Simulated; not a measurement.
# GaP: single point, relaxing cell and atoms and phonons

The task, for GaP: 5 runs in a chain (single point, relaxing cell and atoms and phonons).

Program: an electronic-structure code. Level of theory: DFT LDA, spin-orbit coupling, plane waves, PAW, and further levels as typed in the inputs. These are calculated values, not measurements.

## 1. The system as given

The structure is hexagonal, space group P6_3mc (No. 186). The conventional cell has a = 3.854 Å, b = 3.854 Å, c = 6.294 Å, α = 90.00°, β = 90.00°, γ = 120.00°. Around Ga (site symmetry 3m) lie 4 P at 2.36 Å. P (site symmetry 3m) has 4 Ga at 2.36 Å as nearest neighbours.

Coordinates:

```cif
data_structure
_symmetry_space_group_name_H-M 'P6_3mc'
_symmetry_Int_Tables_number 186
_cell_length_a 3.8544
_cell_length_b 3.8544
_cell_length_c 6.2943
_cell_angle_alpha 90.000
_cell_angle_beta 90.000
_cell_angle_gamma 120.000
_cell_volume 80.98
loop_
_atom_site_label
_atom_site_type_symbol
_atom_site_symmetry_multiplicity
_atom_site_Wyckoff_symbol
_atom_site_fract_x
_atom_site_fract_y
_atom_site_fract_z
_atom_site_occupancy
Ga1 Ga 2 b 0.33333 0.66667 0.00000 1
P1 P 2 b 0.33333 0.66667 0.37500 1
```

## 2. Single point: GaP

Contents of input.yaml:

```yaml
crystal:
  lattice:
    - [3.85443906, 0.0, 0.0]
    - [-1.92721953, 3.3380421433, 0.0]
    - [0.0, 0.0, 6.29427263]
  atoms:
    - { symbol: Ga, position: [0.3333333333, 0.6666666667, 0.0] }
    - { symbol: Ga, position: [0.6666666667, 0.3333333333, 0.5] }
    - { symbol: P, position: [0.3333333333, 0.6666666667, 0.375] }
    - { symbol: P, position: [0.6666666667, 0.3333333333, 0.875] }
scf:
  occupations: { method: gaussian, width: 0.01 }
  n_extra_bands: 10
output:
  eigenvalues: true
  eigenstates:
    kpoints:
      - [0, 0, 0]
      - [0.5, 0, 0]
      - [0, 0, 0.5]
      - [0.5, 0, 0.5]
      - [0.3333333333333, 0.3333333333333, 0]
      - [0.3333333333333, 0.3333333333333, 0.5]
      - [0.3333, 0, 0]
      - [0.02, 0, 0]
      - [0, 0, 0.04]
      - [0.04, 0, 0]
      - [0, 0, 0.08]
    e_range: [-4, 4]
  write_density: true
  write_potential: true
  elf: true
  volumetric_format: npy
hamiltonian:
  xc: lda
  pseudopotentials: { kind: paw_fr }
kpoints:
  mp_grid: { grid: [8, 8, 5] }
magnetization:
  noncollinear: true
  spin_orbit: true
```

Launch:

```
$ dft run input.yaml --threads 4 --pin off --max-ram 8192MiB --backend cpu --events-out ev --progress --plain --runs-dir out
```

Log, cut to the lines that bear on the results:

```text
Warning: RAYON_NUM_THREADS=4 ignored (pool sized by the plan → 4); use --threads N
scf.n_extra_bands = 10 over 36 filled bands (N_el = 36.0): the run solves 46 bands
[...]
Pseudopotentials: kind: paw_fr
Pseudopotential: Ga, paw_fr, valence charge 13, recommended cutoff 420 eV (normal), Ga.paw#standard-fr
Pseudopotential: P, paw_fr, valence charge 5, recommended cutoff 420 eV (normal), P.paw#standard-fr
Functional definition: SPW92
[...]
non-collinear run that drives no moment, with spin-orbit: no starting moment large enough to seed its density (crystal.atoms[].spin), no starting occupations that ask for one, no magnetisation constraint and no magnetic field, so the semilocal B_xc is pinned to zero
Crystal: 4 atoms, lattice volume = 80.984 Å³
Basis set: ecut = 420 eV, 1581 PW (Γ)
Bands: 46, of which v1, the nominal top of the filled ones, is band 36 counted from 1 (35 counted from 0)
Symmetry: 12 space group operations + 12 with time reversal
Magnetic group: BNS 186.204 (UNI 1434), of the structure as read, at distance tolerance 4.3e-5 Å
k-points: 30 of 320 (time reversal used)
Projection manifold: j_resolved (fully-relativistic pseudo-atomic orbitals)
[...]
SCF iter   1: F=—  HF=-8868.039697 eV  |F-HF|=—  |Δ(HF+E_count)|=         —  Δρ=4.03e-2  dr2=1.26e0  dr2_m=0.00e0 (ungated)  ethr=3.10e-3  |M|=0.00e0 ∫|m|=0.00e0 μB  |m|>n=0.0e0 m-floor=0.0e0 τ_xc=0.0e0  β_m=0.30  ⟨swp⟩=7.0  Hψ=7129  notcnv=0
[...]
spin=Noncollinear: Resta preconditioning applied to the charge; magnetization (m_x, m_y, m_z) channels mix plain (no charge-response kernel on spin).
[...]
SCF iter   8: F=-8867.625374 eV  HF=-8867.625374 eV  |F-HF|=5.05e-9  |Δ(HF+E_count)|=   3.27e-7  Δρ=5.13e-6  dr2=2.52e-8  dr2_m=0.00e0 (ungated)  ethr=2.78e-10  |M|=0.00e0 ∫|m|=0.00e0 μB  |m|>n=0.0e0 m-floor=0.0e0 τ_xc=0.0e0  ⟨swp⟩=10.5  Hψ=4934  notcnv=0
[...]
NSCF: frozen V_eff on 11 k-points
SCF converged after 8 iterations
Magnetization: |M| = 0.0000 μB,  M = (+0.0000, +0.0000, +0.0000) μB
Absolute magnetization: 0.0000 μB (∫|m|)
  site 0: m = (+0.0000, +0.0000, +0.0000) μB, |m| = 0.0000 μB  (R = 0.97 Å)
  site 1: m = (+0.0000, +0.0000, +0.0000) μB, |m| = 0.0000 μB  (R = 0.97 Å)
  site 2: m = (+0.0000, +0.0000, +0.0000) μB, |m| = 0.0000 μB  (R = 0.97 Å)
  site 3: m = (+0.0000, +0.0000, +0.0000) μB, |m| = 0.0000 μB  (R = 0.97 Å)
Free energy (F): -8867.625374 eV
[...]
E sigma→0 (E₀):  -8867.625374 eV
Fermi energy:    7.486766 eV
[...]
--- Band table (eV; the first three rows and the last of 30) ---
[...]
```

It took 22 s on 4 threads of Arm Neoverse N1, shared host; peak memory 0.72 GiB.

Density in a lattice plane of the grid's cell (edges 3.85 and 6.29 Å, at 0.333 of the third edge), which holds Ga and P.

Ten even steps from ' ' (0.04 e/Å³) to '@' (42.40 e/Å³):
```
                            
                            
                            
                            
                            
                            
                            
                            
                ..----      
                --@@##..    
                ..----      
                            
                            
                            
                            
                            
                            
                            
                            
                            
```
Columns run along the first of these edges and rows up along the second, over one cell in 14 and 20 even steps from the bottom left corner. Atoms in the plane (fractional): Ga at (0.67, 0.50), P at (0.67, 0.88).

ELF in the same plane.

Values, 12 rows by 8 columns:
```
0.67 0.30 0.36 0.77 0.80 0.07 0.21 0.85
0.59 0.22 0.30 0.70 0.69 0.09 0.17 0.76
0.33 0.07 0.11 0.48 0.80 0.90 0.88 0.72
0.16 0.04 0.05 0.26 0.50 0.55 0.54 0.44
0.25 0.19 0.20 0.26 0.26 0.13 0.17 0.26
0.48 0.55 0.55 0.38 0.16 0.14 0.01 0.25
0.67 0.68 0.70 0.56 0.27 0.13 0.16 0.32
0.59 0.61 0.62 0.54 0.31 0.24 0.24 0.38
0.33 0.47 0.44 0.27 0.12 0.08 0.09 0.15
0.16 0.27 0.25 0.12 0.06 0.05 0.05 0.07
0.25 0.23 0.23 0.28 0.39 0.43 0.43 0.35
0.48 0.25 0.28 0.61 0.80 0.71 0.75 0.77
```
Columns run along the first of these edges and rows up along the second, over one cell in 8 and 12 even steps from the bottom left corner. Atoms in the plane (fractional): Ga at (0.67, 0.50), P at (0.67, 0.88).

Both are smooth fields of the valence electrons: close to the nuclei they are not physical.

The highest ELF values outside the cores: 0.91 on the P–Ga line, 0.9 Å from P.

## 3. Relaxing cell and atoms: LDA, no spin

Contents of input.yaml:

```yaml
crystal:
  lattice:
    - [3.85443906, 0.0, 0.0]
    - [-1.92721953, 3.3380421433, 0.0]
    - [0.0, 0.0, 6.29427263]
  atoms:
    - { symbol: Ga, position: [0.3333333333, 0.6666666667, 0.0] }
    - { symbol: Ga, position: [0.6666666667, 0.3333333333, 0.5] }
    - { symbol: P, position: [0.3333333333, 0.6666666667, 0.375] }
    - { symbol: P, position: [0.6666666667, 0.3333333333, 0.875] }
scf:
  occupations: { method: gaussian, width: 0.01 }
output:
  forces: true
  stress: true
hamiltonian:
  xc: lda
kpoints:
  mp_grid: { grid: [8, 8, 5] }
relax:
  f_tol: 0.002
  cell: { stress_tol: 0.03 }
```

Launch:

```
$ dft run input.yaml --threads 4 --pin off --max-ram 8192MiB --backend cpu --events-out ev --progress --plain --runs-dir out
```

Log:

```text
Warning: RAYON_NUM_THREADS=4 ignored (pool sized by the plan → 4); use --threads N
Engine: dft, aarch64-unknown-linux-gnu
Pseudopotentials: kind: paw
Pseudopotential: Ga, paw, valence charge 13, recommended cutoff 420 eV (normal), Ga.paw
Pseudopotential: P, paw, valence charge 5, recommended cutoff 420 eV (normal), P.paw
[... 1 set-up line as earlier in the session ...]
  exchange = slater_x
  correlation = pw_c
Crystal: 4 atoms, lattice volume = 80.984 Å³
Basis set: ecut = 420 eV, 1581 PW (Γ)
Bands: 22, of which v1, the nominal top of the filled ones, is band 18 counted from 1 (17 counted from 0)
Symmetry: 12 space group operations
Space group: P63mc (ITA 186), of the structure as read, at distance tolerance 4.3e-5 Å
k-points: 30 of 320 (time reversal used)
Non-local potential: Ga, projectors of the file, l = 0: 2, l = 1: 2, l = 2: 3, l = 3: 1
Non-local potential: P, projectors of the file, l = 0: 2, l = 1: 2, l = 2: 2
PAW form: soft (Blöchl's): semilocal exchange-correlation on the pseudo side does not see the compensation charge
PAW frozen core: Ga, regenerated for the run's functional, and the local potential with it (the file was generated under x = pbe(κ = 0.804, μ = 0.2195149727645171), c = pbe(β = 0.06672455060314922))
PAW frozen core: P, regenerated for the run's functional, and the local potential with it (the file was generated under x = pbe(κ = 0.804, μ = 0.2195149727645171), c = pbe(β = 0.06672455060314922))
PAW one-centre angular grid: Ga, 590 points (default); XC on 64 Gauss nodes
PAW one-centre angular grid: P, 110 points (default); XC on 64 Gauss nodes
Initial density: superposition of atomic densities (neutral atoms: chi_scale 0, normalization atom), corrected by the library's trained network
Initial wavefunctions: pseudopotential atomic-orbital guess
Functional: x = slater, c = lda
SCF iter   1: F=—  HF=-8867.485701 eV  |F-HF|=—  |Δ(HF+E_count)|=         —  Δρ=6.30e-3  dr2=3.30e-2  ethr=1.77e-3  ⟨swp⟩=7.0  Hψ=3460  notcnv=0
preconditioner: auto → Resta (q_TF=auto, 2.383 Å⁻¹)  ε∞=4.2  [insulator: Δε(μ)=1.054 eV  Ē_g=13.897 eV  σ=0.010 eV  W_gap=1.00  n_scr=22 (ndim 8)  ℏωp=24.8 eV  f_vac=0.023  D(μ)=0.00/eV (n_scr^D=0)  ε∞_Penn≈4.2]
SCF iter   2: F=—  HF=-8867.473618 eV  |F-HF|=—  |Δ(HF+E_count)|=   1.21e-2  Δρ=3.32e-3  dr2=6.41e-3  ethr=9.16e-5  ⟨swp⟩=2.2  Hψ=1158  notcnv=0
SCF iter   3: F=—  HF=-8867.472244 eV  |F-HF|=—  |Δ(HF+E_count)|=   1.37e-3  Δρ=8.87e-4  dr2=5.22e-4  ethr=1.78e-5  ⟨swp⟩=2.9  Hψ=1388  notcnv=0
SCF iter   4: F=—  HF=-8867.471832 eV  |F-HF|=—  |Δ(HF+E_count)|=   4.11e-4  Δρ=3.26e-4  dr2=7.65e-5  ethr=1.45e-6  ⟨swp⟩=2.0  Hψ=1320  notcnv=0
SCF iter   5: F=—  HF=-8867.471837 eV  |F-HF|=—  |Δ(HF+E_count)|=   4.52e-6  Δρ=7.71e-5  dr2=7.11e-6  ethr=2.13e-7  ⟨swp⟩=1.0  Hψ=668  notcnv=0
SCF iter   6: F=—  HF=-8867.471837 eV  |F-HF|=—  |Δ(HF+E_count)|=   6.93e-7  Δρ=1.93e-5  dr2=3.21e-7  ethr=1.97e-8  ⟨swp⟩=2.0  Hψ=1200  notcnv=0
SCF iter   7: F=-8867.471838 eV  HF=-8867.471838 eV  |F-HF|=1.10e-9  |Δ(HF+E_count)|=   1.11e-7  Δρ=2.47e-6  dr2=5.91e-9  ethr=2.78e-10  ⟨swp⟩=4.9  Hψ=2440  notcnv=0
SCF 1 converged in 7 iterations: F = -8867.471838 eV  dr2 = 5.91e-9
relax step   1: F+E_penalty+E_count = -8867.47183758 eV  Δ(F+E_penalty+E_count) = +0.000e0 eV  max|allowed force component| = 1.369e-2 eV/Å  Δτ_max = 0.0000 Å  P = -2.782 GPa  Ω = 80.984 Å³  (7 SCF iters, dr2 threshold 1.00e-7 eV, accepted)
Crystal: 4 atoms, lattice volume = 79.063 Å³
Basis set: ecut = 420 eV, 1521 PW (Γ)
Initial density: handed on by an earlier stage of this run
Initial wavefunctions: those handed on with the density
iter 1 solved again at ethr=6.94e-6 eV; its pass at ethr=3.10e-3 eV (dr2=2.50e-3 eV) is discarded
SCF iter   1: F=—  HF=-8867.497260 eV  |F-HF|=—  |Δ(HF+E_count)|=         —  Δρ=1.62e-3  dr2=2.55e-3  ethr=6.94e-6  ⟨swp⟩=2.5  Hψ=4231  notcnv=0
preconditioner: auto → Resta (q_TF=auto, 2.393 Å⁻¹)  ε∞=4.2  [insulator: Δε(μ)=1.300 eV  Ē_g=13.962 eV  σ=0.010 eV  W_gap=1.00  n_scr=22 (ndim 8)  ℏωp=25.1 eV  f_vac=0.013  D(μ)=0.00/eV (n_scr^D=0)  ε∞_Penn≈4.2]
SCF iter   2: F=—  HF=-8867.496541 eV  |F-HF|=—  |Δ(HF+E_count)|=   7.19e-4  Δρ=8.65e-4  dr2=7.18e-4  ethr=6.94e-6  ⟨swp⟩=2.2  Hψ=919  notcnv=0
SCF iter   3: F=—  HF=-8867.496319 eV  |F-HF|=—  |Δ(HF+E_count)|=   2.22e-4  Δρ=1.91e-4  dr2=3.01e-5  ethr=1.99e-6  ⟨swp⟩=2.3  Hψ=1077  notcnv=0
SCF iter   4: F=—  HF=-8867.496306 eV  |F-HF|=—  |Δ(HF+E_count)|=   1.32e-5  Δρ=1.08e-4  dr2=9.09e-6  ethr=8.36e-8  ⟨swp⟩=2.0  Hψ=1200  notcnv=0
SCF iter   5: F=—  HF=-8867.496303 eV  |F-HF|=—  |Δ(HF+E_count)|=   2.91e-6  Δρ=3.36e-5  dr2=1.11e-6  ethr=2.52e-8  ⟨swp⟩=2.2  Hψ=1165  notcnv=0
SCF iter   6: F=-8867.496303 eV  HF=-8867.496303 eV  |F-HF|=1.76e-8  |Δ(HF+E_count)|=   2.82e-7  Δρ=5.92e-6  dr2=3.43e-8  ethr=1.11e-9  ⟨swp⟩=4.9  Hψ=2461  notcnv=0
SCF 2 converged in 6 iterations: F = -8867.496303 eV  dr2 = 3.43e-8
relax step   2: F+E_penalty+E_count = -8867.49630327 eV  Δ(F+E_penalty+E_count) = -2.447e-2 eV  max|allowed force component| = 4.605e-2 eV/Å  Δτ_max = 0.0070 Å  P = -0.854 GPa  Ω = 79.063 Å³  energy of the carried Pulay correction = +5.305e-4 eV  (6 SCF iters, dr2 threshold 4.00e-7 eV, accepted)
Crystal: 4 atoms, lattice volume = 78.222 Å³
iter 1 solved again at ethr=1.25e-6 eV; its pass at ethr=3.10e-3 eV (dr2=4.52e-4 eV) is discarded
SCF iter   1: F=—  HF=-8867.499035 eV  |F-HF|=—  |Δ(HF+E_count)|=         —  Δρ=7.08e-4  dr2=4.84e-4  ethr=1.25e-6  ⟨swp⟩=2.6  Hψ=4013  notcnv=0
preconditioner: auto → Resta (q_TF=auto, 2.397 Å⁻¹)  ε∞=4.2  [insulator: Δε(μ)=1.286 eV  Ē_g=14.003 eV  σ=0.010 eV  W_gap=1.00  n_scr=22 (ndim 8)  ℏωp=25.2 eV  f_vac=0.013  D(μ)=0.00/eV (n_scr^D=0)  ε∞_Penn≈4.2]
SCF iter   2: F=—  HF=-8867.498901 eV  |F-HF|=—  |Δ(HF+E_count)|=   1.34e-4  Δρ=3.72e-4  dr2=1.34e-4  ethr=1.25e-6  ⟨swp⟩=2.4  Hψ=861  notcnv=0
SCF iter   3: F=—  HF=-8867.498859 eV  |F-HF|=—  |Δ(HF+E_count)|=   4.17e-5  Δρ=8.40e-5  dr2=6.46e-6  ethr=3.72e-7  ⟨swp⟩=2.3  Hψ=1001  notcnv=0
SCF iter   4: F=—  HF=-8867.498857 eV  |F-HF|=—  |Δ(HF+E_count)|=   1.82e-6  Δρ=5.12e-5  dr2=1.88e-6  ethr=1.79e-8  ⟨swp⟩=2.0  Hψ=1200  notcnv=0
SCF iter   5: F=-8867.498857 eV  HF=-8867.498857 eV  |F-HF|=3.47e-8  |Δ(HF+E_count)|=   8.10e-7  Δρ=1.50e-5  dr2=1.84e-7  ethr=1.11e-9  ⟨swp⟩=3.6  Hψ=2875  notcnv=0
SCF 3 converged in 5 iterations: F = -8867.498857 eV  dr2 = 1.84e-7
relax step   3: F+E_penalty+E_count = -8867.49885670 eV  Δ(F+E_penalty+E_count) = -2.553e-3 eV  max|allowed force component| = 9.103e-3 eV/Å  Δτ_max = 0.0031 Å  P = +0.104 GPa  Ω = 78.222 Å³  energy of the carried Pulay correction = +7.668e-4 eV  (5 SCF iters, dr2 threshold 4.00e-7 eV, accepted)
Crystal: 4 atoms, lattice volume = 78.308 Å³
iter 1 solved again at ethr=1.88e-8 eV; its pass at ethr=3.10e-3 eV (dr2=6.76e-6 eV) is discarded
SCF iter   1: F=—  HF=-8867.498896 eV  |F-HF|=—  |Δ(HF+E_count)|=         —  Δρ=9.70e-5  dr2=8.80e-6  ethr=1.88e-8  ⟨swp⟩=3.0  Hψ=3968  notcnv=0
preconditioner: auto → Resta (q_TF=auto, 2.397 Å⁻¹)  ε∞=4.2  [insulator: Δε(μ)=1.287 eV  Ē_g=14.001 eV  σ=0.010 eV  W_gap=1.00  n_scr=22 (ndim 8)  ℏωp=25.2 eV  f_vac=0.015  D(μ)=0.00/eV (n_scr^D=0)  ε∞_Penn≈4.2]
SCF iter   2: F=—  HF=-8867.498893 eV  |F-HF|=—  |Δ(HF+E_count)|=   2.80e-6  Δρ=4.92e-5  dr2=2.15e-6  ethr=1.88e-8  ⟨swp⟩=2.0  Hψ=836  notcnv=0
SCF iter   3: F=—  HF=-8867.498892 eV  |F-HF|=—  |Δ(HF+E_count)|=   7.91e-7  Δρ=1.30e-5  dr2=9.61e-8  ethr=3.98e-10  ⟨swp⟩=4.0  Hψ=3169  notcnv=0
SCF iter   4: F=-8867.498892 eV  HF=-8867.498892 eV  |F-HF|=8.86e-9  |Δ(HF+E_count)|=   9.10e-8  Δρ=4.52e-6  dr2=1.88e-8  ethr=2.67e-10  ⟨swp⟩=4.8  Hψ=2468  notcnv=0
SCF 4 converged in 4 iterations: F = -8867.498892 eV  dr2 = 1.88e-8
relax step   4: F+E_penalty+E_count = -8867.49889213 eV  Δ(F+E_penalty+E_count) = -3.543e-5 eV  max|allowed force component| = 3.205e-3 eV/Å  Δτ_max = 0.0001 Å  P = +0.003 GPa  Ω = 78.308 Å³  energy of the carried Pulay correction = +7.425e-4 eV  (4 SCF iters, dr2 threshold 1.43e-7 eV, accepted)
Crystal: 4 atoms, lattice volume = 78.311 Å³
iter 1 solved again at ethr=2.70e-10 eV; its pass at ethr=3.10e-3 eV (dr2=9.74e-8 eV) is discarded
SCF iter   1: F=—  HF=-8867.498892 eV  |F-HF|=—  |Δ(HF+E_count)|=         —  Δρ=1.57e-5  dr2=9.99e-8  ethr=2.70e-10  ⟨swp⟩=3.2  Hψ=3981  notcnv=0
preconditioner: auto → Resta (q_TF=auto, 2.397 Å⁻¹)  ε∞=4.2  [insulator: Δε(μ)=1.286 eV  Ē_g=14.000 eV  σ=0.010 eV  W_gap=1.00  n_scr=22 (ndim 8)  ℏωp=25.2 eV  f_vac=0.015  D(μ)=0.00/eV (n_scr^D=0)  ε∞_Penn≈4.2]
SCF iter   2: F=—  HF=-8867.498892 eV  |F-HF|=—  |Δ(HF+E_count)|=   1.52e-8  Δρ=8.38e-6  dr2=3.30e-8  ethr=2.70e-10  ⟨swp⟩=1.1  Hψ=678  notcnv=0
SCF iter   3: F=—  HF=-8867.498892 eV  |F-HF|=—  |Δ(HF+E_count)|=   2.38e-9  Δρ=2.27e-6  dr2=3.32e-9  ethr=9.18e-11  ⟨swp⟩=2.0  Hψ=1128  notcnv=0
SCF iter   4: F=-8867.498892 eV  HF=-8867.498892 eV  |F-HF|=9.09e-12  |Δ(HF+E_count)|=   2.82e-9  Δρ=7.12e-7  dr2=3.87e-10  ethr=1.78e-12  ⟨swp⟩=5.1  Hψ=2857  notcnv=0
SCF 5 converged in 4 iterations: F = -8867.498892 eV  dr2 = 3.87e-10
relax step   5: F+E_penalty+E_count = -8867.49889230 eV  Δ(F+E_penalty+E_count) = -1.689e-7 eV  max|allowed force component| = 2.641e-5 eV/Å  Δτ_max = 0.0002 Å  P = -0.000 GPa  Ω = 78.311 Å³  energy of the carried Pulay correction = +7.416e-4 eV  (4 SCF iters, dr2 threshold 6.42e-10 eV, accepted)
Initial wavefunctions: pseudopotential atomic-orbital guess (no wavefunctions were taken with the density)
iter 1 solved again at ethr=6.78e-7 eV; its pass at ethr=3.10e-3 eV (dr2=2.44e-4 eV) is discarded
SCF iter   1: F=—  HF=-8867.498207 eV  |F-HF|=—  |Δ(HF+E_count)|=         —  Δρ=3.97e-5  dr2=2.34e-7  ethr=6.78e-7  ⟨swp⟩=3.4  Hψ=5190  notcnv=0
eigensolver tolerance schedule: the retry pair's looser diagonalisation over-reported the residual by 1042.39 of it (diagonalisation noise at 0.30 of the residual, at the tolerance the schedule requests for it); recorded, not acted on — ethr = c·dr2/N_el stays at c = 1.0e-1
SCF iter   2: F=—  HF=-8867.498207 eV  |F-HF|=—  |Δ(HF+E_count)|=   4.57e-7  Δρ=2.86e-5  dr2=2.17e-7  ethr=6.50e-10  ⟨swp⟩=2.8  Hψ=1278  notcnv=0
SCF iter   3: F=—  HF=-8867.498207 eV  |F-HF|=—  |Δ(HF+E_count)|=   3.80e-8  Δρ=5.59e-6  dr2=4.77e-9  ethr=6.03e-10  ⟨swp⟩=2.1  Hψ=1092  notcnv=0
SCF iter   4: F=—  HF=-8867.498207 eV  |F-HF|=—  |Δ(HF+E_count)|=   2.10e-8  Δρ=7.81e-7  dr2=3.68e-10  ethr=1.32e-11  ⟨swp⟩=2.3  Hψ=1212  notcnv=0
SCF iter   5: F=—  HF=-8867.498207 eV  |F-HF|=—  |Δ(HF+E_count)|=  8.68e-10  Δρ=2.96e-7  dr2=3.90e-11  ethr=1.02e-12  ⟨swp⟩=2.2  Hψ=1211  notcnv=0
SCF iter   6: F=-8867.498207 eV  HF=-8867.498207 eV  |F-HF|=1.82e-12  |Δ(HF+E_count)|=  2.91e-11  Δρ=8.89e-8  dr2=2.14e-12  ethr=1.00e-12  ⟨swp⟩=6.7  Hψ=3138  notcnv=0
SCF 6 converged in 6 iterations: F = -8867.498207 eV  dr2 = 2.14e-12
relax step   6: F+E_penalty+E_count = -8867.49820665 eV  Δ(F+E_penalty+E_count) = +6.856e-4 eV  max|allowed force component| = 1.414e-5 eV/Å  Δτ_max = 0.0000 Å  P = -0.006 GPa  Ω = 78.311 Å³  stress off target by 6.39e-3 GPa  SCF on the basis re-selected at this cell (its energy is not comparable with the rows above)  (6 SCF iters)
basis re-selected at this cell: Δ(F+E_penalty+E_count) = +6.856e-4 eV, ΔP = -0.006 GPa vs the last step (what re-selecting the basis moved, of the pressure what is left beyond the Pulay correction that the steps carried, after the strain that the cell walked since its last selection, with what the two solves' SCF thresholds leave and, on support functions, any second-order correction that the steps lacked; it is no measure of the basis error at this ecutwfc). This SCF's stress stands 6.39e-3 GPa from its target on what of the cell is left free (relax.cell.stress_tol is 3.00e-2 GPa) and its largest allowed force component is 1.41e-5 eV/Å (relax.f_tol is 2.00e-3 eV/Å): within both
SCF converged after 6 iterations
Free energy (F): -8867.498207 eV
Harris-Foulkes:  -8867.498207 eV  (|F-HF|=1.82e-12)
Internal energy: -8867.498207 eV  (E = F + TS)
E sigma→0 (E₀):  -8867.498207 eV
Fermi energy:    8.018381 eV
--- Per-component energies (eV) ---
  E_band       = -116.661576
  E_kinetic    = 375.452861
  E_local      = -4372.054414  (includes V_loc(G=0)·N_el)
  E_nonlocal   = 924.164160
  E_hartree    = 2020.267079
  E_xc         = -261.320983
  E_vxc        = -240.701283  (∫ρ·V_xc dr)
  E_paw        = -4905.668542  (= ΣΔE_a)
  E_vpaw       = -844.056793  (= ΣTr[D̂ρ^β])
  E_aug_tail   = -0.000250  (compensation charges beyond the density's cutoff)
  E_ewald      = -2652.029781
  E_core_change = 3.691663  (= ΣΔE_core)
  E_smearing   = -0.000000  (= −TS)
  E_closure    = 0.000000  (closes the sum)
  Σ components = -8867.498207   (vs F -8867.498207, Δ=0.00e0)
--- Forces (eV/Å), atoms counted from 1 ---
  atom   1  Ga    -0.00000000     0.00000000    -0.00001413
  atom   2  Ga     0.00000000    -0.00000000    -0.00001413
  atom   3  P     -0.00000000     0.00000000     0.00001415
  atom   4  P      0.00000000    -0.00000000     0.00001415
  max |Σ_I F_I| component: 4.76e-8 eV/Å
--- Stress (GPa, compression-positive) ---
       -0.006390      -0.000000       0.000000
       -0.000000      -0.006390      -0.000000
        0.000000      -0.000000      -0.003900
  P = ⅓ Tr σ = -0.0056 GPa (-0.056 kbar)
--- Relaxed structure (5 steps of the walk, 5 accepted, 1 SCFs on fresh bases) ---
  F+E_penalty+E_count = -8867.49820665 eV   max|allowed force component| = 1.414e-5 eV/Å   (the final SCF, on the basis selected at the relaxed cell)
  cell:  # Å, volume = 78.3109 Å³
    - [3.798894967759443, 0.0, -5.719361728266683e-34]
    - [-1.8994474838797215, 3.289939548388544, -5.065299216044931e-34]
    - [1.1207614314896394e-33, -2.615110006809158e-33, 6.265809414089294]
  atoms:
    - { symbol: Ga, position: [0.3333333333333334, 0.6666666666666669, 0.0006182243199366441] }
    - { symbol: Ga, position: [0.6666666666666669, 0.3333333333333334, 0.5006182243199367] }
    - { symbol: P, position: [0.3333333333333334, 0.6666666666666669, 0.3743817756800633] }
    - { symbol: P, position: [0.6666666666666669, 0.3333333333333334, 0.8743817756800634] }
```

Run time: 13 s. Hardware: 4 threads of Arm Neoverse N1, shared host; peak memory 0.35 GiB.

Step by step:

| step | E - E(step 1) (eV/cell) | largest force component (eV/Å) | pressure (GPa) | volume (Å³) |
| --- | --- | --- | --- | --- |
| 1 | 0.0000 | 0.0137 | -2.78 | 80.98 |
| 2 | -0.0245 | 0.0460 | -0.85 | 79.06 |
| 3 | -0.0270 | 0.0091 | 0.10 | 78.22 |
| 4 | -0.0271 | 0.0032 | 0.00 | 78.31 |
| 5 | -0.0271 | 0.0000 | 0.00 | 78.31 |
| 6 | -0.0264 | 0.0000 | -0.01 | 78.31 |

Step 1 is the start. Step 6 repeats the geometry before it on a plane-wave basis chosen anew for that cell, so its energy need not be comparable with the rows above.

|  | before | after | change |
| --- | --- | --- | --- |
| a (Å) | 3.854 | 3.799 | -1.4 % |
| b (Å) | 3.854 | 3.799 | -1.4 % |
| c (Å) | 6.294 | 6.266 | -0.5 % |
| volume (Å³/atom) | 20.25 | 19.58 | -3.3 % |
| shortest distance (Å) | 2.360 | 2.332 | -1.2 % |
| space group (0.01 Å) | P6_3mc | P6_3mc | same |

Forces and stress were held to the start's 12 operations: a distortion of lower symmetry was not tested.

(Continued in part 2 of 2.)
